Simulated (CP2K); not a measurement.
# How the settings of CP2K move a run on ZrS$_{2}$

Simulated with CP2K 2026.2. This is a test of settings. The cell was built from a prototype and was relaxed with r2SCAN in plane waves (unnamed code). Not every such cell is a known phase. All runs are without spin polarisation.

It is cubic, Fm-3m (No. 225); a = 6.257 Å in the conventional setting, 20.41 Å³ an atom. Zr is surrounded by 8 S at 2.71 Å; S is surrounded by 4 Zr at 2.71 Å.

The base run uses PBE in the SZV-MOLOPT-SR basis.

```
&GLOBAL
 PROJECT run
 RUN_TYPE ENERGY_FORCE
 PRINT_LEVEL LOW
&END GLOBAL
&FORCE_EVAL
 METHOD QS
 STRESS_TENSOR ANALYTICAL
 &DFT
  BASIS_SET_FILE_NAME BASIS_MOLOPT
  POTENTIAL_FILE_NAME GTH_POTENTIALS
  &QS
   EXTRAPOLATION USE_GUESS
  &END QS
  &MGRID
   CUTOFF 350
   REL_CUTOFF 50
  &END MGRID
  &XC
   &XC_FUNCTIONAL PBE
   &END XC_FUNCTIONAL
  &END XC
  &KPOINTS
   SCHEME MONKHORST-PACK 5 5 5
   SYMMETRY F
   FULL_GRID F
  &END KPOINTS
  &SCF
   ADDED_MOS 9
   EPS_SCF 1e-6
   MAX_SCF 80
   &DIAGONALIZATION
   &END DIAGONALIZATION
   &MIXING
    METHOD BROYDEN_MIXING
    ALPHA 0.3
   &END MIXING
   &SMEAR
    METHOD FERMI_DIRAC
    ELECTRONIC_TEMPERATURE [K] 232
   &END SMEAR
   &PRINT
    &ITERATION_INFO
    &END ITERATION_INFO
   &END PRINT
  &END SCF
  &PRINT
   &BAND_STRUCTURE
    FILE_NAME bands.bs
    ADDED_MOS 6
    &KPOINT_SET
     UNITS B_VECTOR
     SPECIAL_POINT 0.00000000 0.00000000 0.00000000
     NPOINTS 0
    &END KPOINT_SET
    &KPOINT_SET
     UNITS B_VECTOR
     SPECIAL_POINT 0.50000000 0.00000000 0.50000000
     NPOINTS 0
    &END KPOINT_SET
    &KPOINT_SET
     UNITS B_VECTOR
     SPECIAL_POINT 0.62500000 0.25000000 0.62500000
     NPOINTS 0
    &END KPOINT_SET
    &KPOINT_SET
     UNITS B_VECTOR
     SPECIAL_POINT 0.37500000 0.37500000 0.75000000
     NPOINTS 0
    &END KPOINT_SET
    &KPOINT_SET
     UNITS B_VECTOR
     SPECIAL_POINT 0.50000000 0.50000000 0.50000000
     NPOINTS 0
    &END KPOINT_SET
    &KPOINT_SET
     UNITS B_VECTOR
     SPECIAL_POINT 0.50000000 0.25000000 0.75000000
     NPOINTS 0
    &END KPOINT_SET
    &KPOINT_SET
     UNITS B_VECTOR
     SPECIAL_POINT 0.50000000 0.05000000 0.55000000
     NPOINTS 0
    &END KPOINT_SET
    &KPOINT_SET
     UNITS B_VECTOR
     SPECIAL_POINT 0.52500000 0.05000000 0.52500000
     NPOINTS 0
    &END KPOINT_SET
   &END BAND_STRUCTURE
  &END PRINT
 &END DFT
 &SUBSYS
  &CELL
   A 4.42417534 0.00000000 0.00000000
   B 2.21208767 3.83144824 0.00000000
   C 2.21208767 1.27714941 3.61232404
  &END CELL
  &COORD
   SCALED
   Zr 0.00000000 -0.00000000 -0.00000000
   S 0.25000000 0.25000000 0.25000000
   S 0.75000000 0.75000000 0.75000000
  &END COORD
  &KIND Zr
   BASIS_SET SZV-MOLOPT-SR-GTH
   POTENTIAL GTH-PBE
  &END KIND
  &KIND S
   BASIS_SET SZV-MOLOPT-SR-GTH
   POTENTIAL GTH-PBE
  &END KIND
 &END SUBSYS
 &PRINT
  &STRESS_TENSOR
  &END STRESS_TENSOR
  &FORCES
  &END FORCES
 &END PRINT
&END FORCE_EVAL
```

Command: `cp2k.psmp -i run.inp`. It took 8.5 s on 2 threads of Intel(R) Xeon(R) 6975P-C (Granite Rapids) (shared host), peak memory 0.28 GiB.

It converged with no gap (an overlap of 0.27 eV at the points read) and a pressure of -8.87 GPa (positive in compression). 

Each further run moved one setting: XC_FUNCTIONAL (functional, with the PBE potentials kept); EPS_SCF (SCF threshold); CUTOFF (density grid cutoff in Ry); KPOINTS (Monkhorst-Pack mesh). Changes are from the base run, which isn't itself converged in every setting; energies of another Hamiltonian, functional, basis or charge aren't compared, and those at a high electronic temperature are mostly its entropy term. CP2K's gap is over the listed points.

```
                      setting  how it ended  gap change (eV)  energy change (meV/atom)  pressure change (GPa)  time (s)
         XC_FUNCTIONAL = PADE     converged            -0.01                         –                  -5.75       7.9
               EPS_SCF = 1e-4     converged             0.00                       0.0                   0.00       7.8
                CUTOFF = 1000     converged             0.00                       0.0                   0.00        19
           XC_FUNCTIONAL = BP     converged             0.00                         –                   0.21       8.1
              KPOINTS = 7x7x7     converged             0.00                      -3.3                   0.01       8.8
CUTOFF = 30 (poor on purpose)     converged            -0.01                     354.5                  -5.87       5.9
```

EPS_SCF = 1e-4 changes nothing that matters here. CUTOFF = 1000 changes nothing that matters here.

The runs are scalar-relativistic, without spin-orbit coupling.
